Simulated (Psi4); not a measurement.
# GeSiH6O (SMILES [SiH3][O][GeH3]) at PBE/jun-cc-pVTZ (density fitting with def2-universal-jkfit, sweep point 8)

Aim: the vertical ionisation energy of GeSiH6O at PBE/jun-cc-pVTZ (density fitting with def2-universal-jkfit, sweep point 8), from 2 runs. 

The results are computed with Psi4 1.11.

### Step 1. The system as given

GeSiH6O: 9 atoms, total charge 0, spin state singlet. As SMILES, `[SiH3][O][GeH3]`. The coordinates come from a PBE0-D4/def2-TZVP relaxation.

Bond lengths: Si1–O2 1.633 Å, O2–Ge3 1.776 Å, Si1–H4 1.490 Å, Si1–H5 1.484 Å, Si1–H6 1.490 Å, Ge3–H7 1.532 Å, Ge3–H8 1.538 Å, Ge3–H9 1.538 Å. Some angles: Si1–O2–Ge3 134.7°, O2–Si1–H4 111.0°, O2–Si1–H5 108.2°, O2–Si1–H6 111.0°, O2–Ge3–H7 105.5°, O2–Ge3–H8 108.4°, O2–Ge3–H9 108.4°, H4–Si1–H5 109.4°, H4–Si1–H6 107.8°, H5–Si1–H6 109.4°.

### Step 2. The energy at PBE/jun-cc-pVTZ (density fitting with def2-universal-jkfit, sweep point 8)

File calc.in:

```
memory 1.6 GB

molecule m {
  Si    -1.29748596     1.95227606    -1.74119365
  O      1.12004067     0.38153570    -0.64137305
  Ge     1.53030022    -1.98326757     1.70396605
  H     -3.20781010     0.21391700    -2.86199022
  H     -0.37000838     3.71293389    -3.71652437
  H     -2.56171273     3.42191607     0.30103337
  H      4.36677913    -2.56171273     1.73287886
  H     -0.03552685    -4.30952043     0.94183950
  H      0.62228681    -0.91538333     4.24942714
  units au
  symmetry c1
}

set {
  basis jun-cc-pVTZ
  reference rks
  puream true
  scf_type df
  dft_radial_points 99
  dft_spherical_points 590
  df_basis_scf def2-universal-jkfit
}

e = energy("pbe")
```

Launch:

```bash
psi4 -n 1 calc.in calc.out
```

calc.out:

```text
[...]
  Running in c1 symmetry.
[...]
  Nuclear repulsion =  267.000615602578193
[...]
  Multiplicity = 1
[...]
  Nalpha       = 30
  Nbeta        = 30
[...]
    Number of basis functions: 218
[...]
   @DF-RKS iter   1: -2443.33859152103651   -1.69346e+00   1.11525e-02 ADIIS/DIIS
[...]
   @DF-RKS iter   9: -2444.88316726151652   -1.90600e-07   9.08842e-07 DIIS
[...]
    Orbital Energies [Eh]
    ---------------------
    Doubly Occupied:
       1A   -397.089882     2A    -65.436077     3A    -49.196399
       4A    -43.809677     5A    -43.808957     6A    -43.808938
       7A    -18.753292     8A     -5.994638     9A     -5.064098
      10A     -4.210992    11A     -4.207901    12A     -4.207863
      13A     -3.476179    14A     -3.474054    15A     -3.474008
      16A     -1.122722    17A     -1.116321    18A     -1.116296
      19A     -1.113872    20A     -1.113750    21A     -0.889534
      22A     -0.537136    23A     -0.465946    24A     -0.374939
      25A     -0.355829    26A     -0.353410    27A     -0.308501
      28A     -0.308246    29A     -0.269381    30A     -0.258370
[...]
  @DF-RKS Final Energy: -2444.88316726151652
   => Energetics <=
    Nuclear Repulsion Energy =            267.0006156025781934
    One-Electron Energy =               -3934.9346718687997964
    Two-Electron Energy =                1333.2715862962350002
    DFT Exchange-Correlation Energy =    -110.2206972915299446
    Empirical Dispersion Energy =           0.0000000000000000
    VV10 Nonlocal Energy =                  0.0000000000000000
    Total Energy =                      -2444.8831672615165189
[...]
 Multipole Moments:
 ------------------------------------------------------------------------------------
     Multipole            Electronic (a.u.)      Nuclear  (a.u.)        Total (a.u.)
 ------------------------------------------------------------------------------------
 L = 1.  Multiply by 2.5417464519 to convert [e a0] to [Debye]
 Dipole X            :          6.7347219           -6.7048542            0.0298677
 Dipole Y            :         -8.6037283            8.2723423           -0.3313860
 Dipole Z            :          7.4133335           -7.0784929            0.3348406
 Magnitude           :                                                    0.4720455
[...]
```

It took 29 s on 1 thread of AMD EPYC 9R45 (Zen 5), shared host; peak memory 1.7 GiB.

### Step 3. The doublet cation

File input.in:

```
memory 1600 mb

molecule {
  1 2
  Si    -1.29748596     1.95227606    -1.74119365
  O      1.12004067     0.38153570    -0.64137305
  Ge     1.53030022    -1.98326757     1.70396605
  H     -3.20781010     0.21391700    -2.86199022
  H     -0.37000838     3.71293389    -3.71652437
  H     -2.56171273     3.42191607     0.30103337
  H      4.36677913    -2.56171273     1.73287886
  H     -0.03552685    -4.30952043     0.94183950
  H      0.62228681    -0.91538333     4.24942714
  units au
  symmetry c1
}

set reference uks
set puream true
set scf_type df
set dft_radial_points 99
set dft_spherical_points 590
set maxiter 100
set df_basis_scf def2-universal-jkfit

energy("pbe/jun-cc-pVTZ")
```

Launch:

```bash
psi4 -i input.in -o input.out -n 1
```

input.out:

```text
[...]
  Running in c1 symmetry.
[...]
  Nuclear repulsion =  267.000615602578193
[...]
  Multiplicity = 2
[...]
  Nalpha       = 30
  Nbeta        = 29
[...]
    Number of basis functions: 218
[...]
   @DF-UKS iter   1: -2443.08646976718546   -1.44134e+00   1.09313e-02 DIIS/ADIIS
[...]
   @DF-UKS iter  15: -2444.51347945204816   -6.22794e-07   7.10590e-07 DIIS
[...]
   @S^2 Observed:                7.538571192E-01
[...]
    Orbital Energies [Eh]
    ---------------------
    Alpha Occupied:
       1A   -397.302778     2A    -65.661351     3A    -49.409790
       4A    -44.023408     5A    -44.022625     6A    -44.021603
       7A    -19.034922     8A     -6.207465     9A     -5.290868
      10A     -4.425048    11A     -4.421498    12A     -4.418537
      13A     -3.703445    14A     -3.701888    15A     -3.698904
      16A     -1.338157    17A     -1.330934    18A     -1.328129
      19A     -1.325713    20A     -1.325658    21A     -1.157006
      22A     -0.765378    23A     -0.689171    24A     -0.611142
      25A     -0.609645    26A     -0.583204    27A     -0.533375
      28A     -0.510533    29A     -0.504670    30A     -0.490649
    Alpha Virtual:
[...]
  @DF-UKS Final Energy: -2444.51347945204816
   => Energetics <=
    Nuclear Repulsion Energy =            267.0006156025781934
    One-Electron Energy =               -3921.5964105535995259
    Two-Electron Energy =                1319.9827294108276874
    DFT Exchange-Correlation Energy =    -109.9004139118548267
    Empirical Dispersion Energy =           0.0000000000000000
    VV10 Nonlocal Energy =                  0.0000000000000000
    Total Energy =                      -2444.5134794520481591
  UHF NO Occupations:
  HONO-2 :   28  A 1.9995802
  HONO-1 :   29  A 1.9992577
[...]
 Multipole Moments:
 ------------------------------------------------------------------------------------
     Multipole            Electronic (a.u.)      Nuclear  (a.u.)        Total (a.u.)
 ------------------------------------------------------------------------------------
 L = 1.  Multiply by 2.5417464519 to convert [e a0] to [Debye]
 Dipole X            :          5.7057449           -6.7048542           -0.9991093
 Dipole Y            :         -7.8349972            8.2723423            0.4373451
 Dipole Z            :          6.8234045           -7.0784929           -0.2550884
 Magnitude           :                                                    1.1200716
[...]
```

It took 71 s on 1 thread of AMD EPYC 9R45 (Zen 5), shared host; peak memory 1.7 GiB.

### Step 4. Outcome

At PBE/jun-cc-pVTZ (density fitting with def2-universal-jkfit, sweep point 8):

| quantity | value |
| --- | --- |
| singlet GeSiH6O: total energy | -2444.88317 Eh |
| singlet GeSiH6O: dipole moment | 1.20 D |
| singlet GeSiH6O: HOMO energy | -7.03 eV |
| singlet GeSiH6O: LUMO energy | -1.33 eV |
| singlet GeSiH6O: HOMO–LUMO gap | 5.70 eV |
| doublet cation: total energy | -2444.51348 Eh |
| doublet cation: HOMO energy (highest over α and β) | -13.14 eV |
| doublet cation: LUMO energy (lowest over α and β) | -13.04 eV |
| doublet cation: ⟨S²⟩ | 0.754 |
| vertical ionisation energy (to the doublet cation) | 10.060 eV |

What this shows: Removing an electron at fixed nuclei costs 10.06 eV (971 kJ/mol). −ε(HOMO) before ionisation, 7.03 eV, is 3.03 eV below this ionisation energy.
